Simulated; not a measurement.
# C5H10S (thiane): PBE0/6-31G(d) (spherical functions)

Aim: the electronic atomisation energy of C5H10S (thiane) at PBE0/6-31G* (spherical functions), from 4 runs. 

Program for the calculation: unnamed code.

29 further runs of the same task are left out: 29 set aside as unsound or not needed. Runs told in other sessions of the task aren't counted.

### 1 The molecule

C5H10S has 16 atoms, charge 0, and is taken as a singlet. As SMILES, `C1CCSCC1`. The shape is that of a PBE0-D4/def2-TZVP optimisation. This is one conformer, not always the lowest.

Bond lengths: C1–C2 1.523 Å, C2–C3 1.518 Å, C3–S4 1.805 Å, S4–C5 1.805 Å, C1–C6 1.523 Å, C5–C6 1.518 Å, C1–H7 1.094 Å, C1–H8 1.098 Å, C2–H9 1.095 Å, C2–H10 1.096 Å, C3–H11 1.092 Å, C3–H12 1.095 Å, C5–H13 1.095 Å, C5–H14 1.092 Å, C6–H15 1.096 Å, C6–H16 1.095 Å. Some angles: C1–C2–C3 112.6°, C2–C1–C6 113.2°, C2–C3–S4 112.7°, C3–S4–C5 98.0°, S4–C5–C6 112.7°, C1–C6–C5 112.6°, C1–C2–H9 109.7°, C1–C2–H10 109.5°, C3–C2–H9 109.0°, C3–C2–H10 108.9°.

### 2 The energy at PBE0/6-31G(d) (spherical functions)

run.yaml reads:

```yaml
basis:
  gaussian: {orbitals: 6-31G_st_-spherical.json}
crystal:
  periodic: [false, false, false]
  atoms:
    - {symbol: C, position_ang: [-0.398760, -0.017830, 1.126410]}
    - {symbol: C, position_ang: [1.071790, -0.296150, 0.844950]}
    - {symbol: C, position_ang: [1.296880, -0.907950, -0.526420]}
    - {symbol: S, position_ang: [0.739300, 0.163020, -1.867850]}
    - {symbol: C, position_ang: [-0.957030, 0.410440, -1.303460]}
    - {symbol: C, position_ang: [-1.031310, 0.934030, 0.119910]}
    - {symbol: H, position_ang: [-0.506890, 0.391650, 2.134830]}
    - {symbol: H, position_ang: [-0.950800, -0.966620, 1.117870]}
    - {symbol: H, position_ang: [1.643940, 0.634730, 0.917590]}
    - {symbol: H, position_ang: [1.467470, -0.976990, 1.606950]}
    - {symbol: H, position_ang: [2.358650, -1.083230, -0.711850]}
    - {symbol: H, position_ang: [0.786590, -1.874030, -0.605850]}
    - {symbol: H, position_ang: [-1.504860, -0.533680, -1.395820]}
    - {symbol: H, position_ang: [-1.401590, 1.116260, -2.008200]}
    - {symbol: H, position_ang: [-2.082070, 1.099260, 0.383240]}
    - {symbol: H, position_ang: [-0.531290, 1.907100, 0.167690]}
hamiltonian: {xc: {name: PBE0}}
accuracy: high
output: {orbitals: {seedname: orbitals}}
```

The basis set 6-31G* is read from a file made from the Basis Set Exchange's data (not shown).

Launch:

```console
dft run run.yaml --threads 1 --pin off --max-ram 3480MiB --events-out events.jsonl --progress --plain --runs-dir runs
```

Standard output:

```text
Warning: RAYON_NUM_THREADS=1 ignored (pool sized by the plan → 1); use --threads N
Functional definition: PBE0
  name "PBE0"
  parameter a = 0.25
  parameter kappa = 0.804
  parameter beta = 0.06672455060314922
  exchange = (1 - a)*pbe_x(kappa = kappa, mu = beta*pi^2/3) + a*exact_x
  correlation = pbe_c(beta = beta)
2807 factors; integrals over basis functions are off by at most 4.1e-9 eV
mean field evaluation 1: about -16166.4445 eV, gradient 5.1e1 eV
mean field evaluation 2: about -16163.4855 eV, gradient 6.1e1 eV
mean field evaluation 4: about -16172.7546 eV, gradient 1.0e0 eV
mean field evaluation 8: about -16173.1836 eV, gradient 2.5e-1 eV
mean field evaluation 16: about -16173.1837 eV, gradient 1.9e-5 eV
mean field -16173.18373694 eV, -594.3535397550 hartree, gradient 9.0e-8 eV, S^2 0.000000; 0 other end points of the search recorded, 0 dependent functions left out
reference -16173.18373898 eV, -594.3535398299 hartree; 28, 28 occupied and 80, 80 virtual orbitals, 2807 factors
Total energy: -16173.18373898 eV, -594.3535398299 hartree
```

It took 19 s on 1 thread of Arm Neoverse V1, shared host; peak memory 0.49 GiB.

### 3 The C atom, same level

molecule.yaml reads:

```yaml
crystal:
  periodic: [false, false, false]
  atoms:
    - {symbol: C, position_ang: [0.000000, 0.000000, 0.000000]}
basis:
  gaussian:
    orbitals: 6-31G_st_-spherical.json
magnetization:
  spin_polarized: true
  initial_magnetization: 2
hamiltonian:
  xc: {name: PBE0}
accuracy: high
```

The basis set 6-31G* is read from a file made from the Basis Set Exchange's data (not shown).

Run the same way, it converges to -37.79246 Eh (log not shown).

### 4 The H atom, same level

run.yaml reads:

```yaml
basis:
  gaussian:
    orbitals: "6-31G*"
crystal:
  periodic: [false, false, false]
  atoms:
    - symbol: H
      position_ang: [0.000000, 0.000000, 0.000000]
magnetization:
  spin_polarized: true
  initial_magnetization: 1
hamiltonian:
  xc: {name: PBE0}
accuracy: high
```

Run the same way, it converges to -0.49911 Eh (log not shown).

### 5 The S atom

run.yaml reads:

```yaml
crystal:
  periodic: [false, false, false]
  atoms:
    - {symbol: S, position_ang: [0.000000, 0.000000, 0.000000]}
basis:
  gaussian:
    orbitals: 6-31G_st_-spherical.json
total_charge: 0
magnetization:
  spin_polarized: true
  initial_magnetization: 2
hamiltonian:
  xc: {name: PBE0}
accuracy: high
```

The basis set 6-31G* is read from a file made from the Basis Set Exchange's data (not shown).

Run the same way, it converges to -397.94477 Eh (log not shown).

### 6 Results

At PBE0/6-31G* (spherical functions):

```
                     quantity          value
       molecule: total energy  -594.35354 Eh
        molecule: HOMO energy       -6.05 eV
        molecule: LUMO energy        1.62 eV
      molecule: HOMO–LUMO gap        7.67 eV
         C atom: total energy   -37.79246 Eh
                 C atom: ⟨S²⟩          2.002
         H atom: total energy    -0.49911 Eh
                 H atom: ⟨S²⟩          0.750
         S atom: total energy  -397.94477 Eh
                 S atom: ⟨S²⟩          2.002
electronic atomisation energy      66.814 eV
```

In words: Taking the molecule apart into free atoms costs 66.81 eV (1541 kcal/mol), before zero-point energy and without spin-orbit coupling.
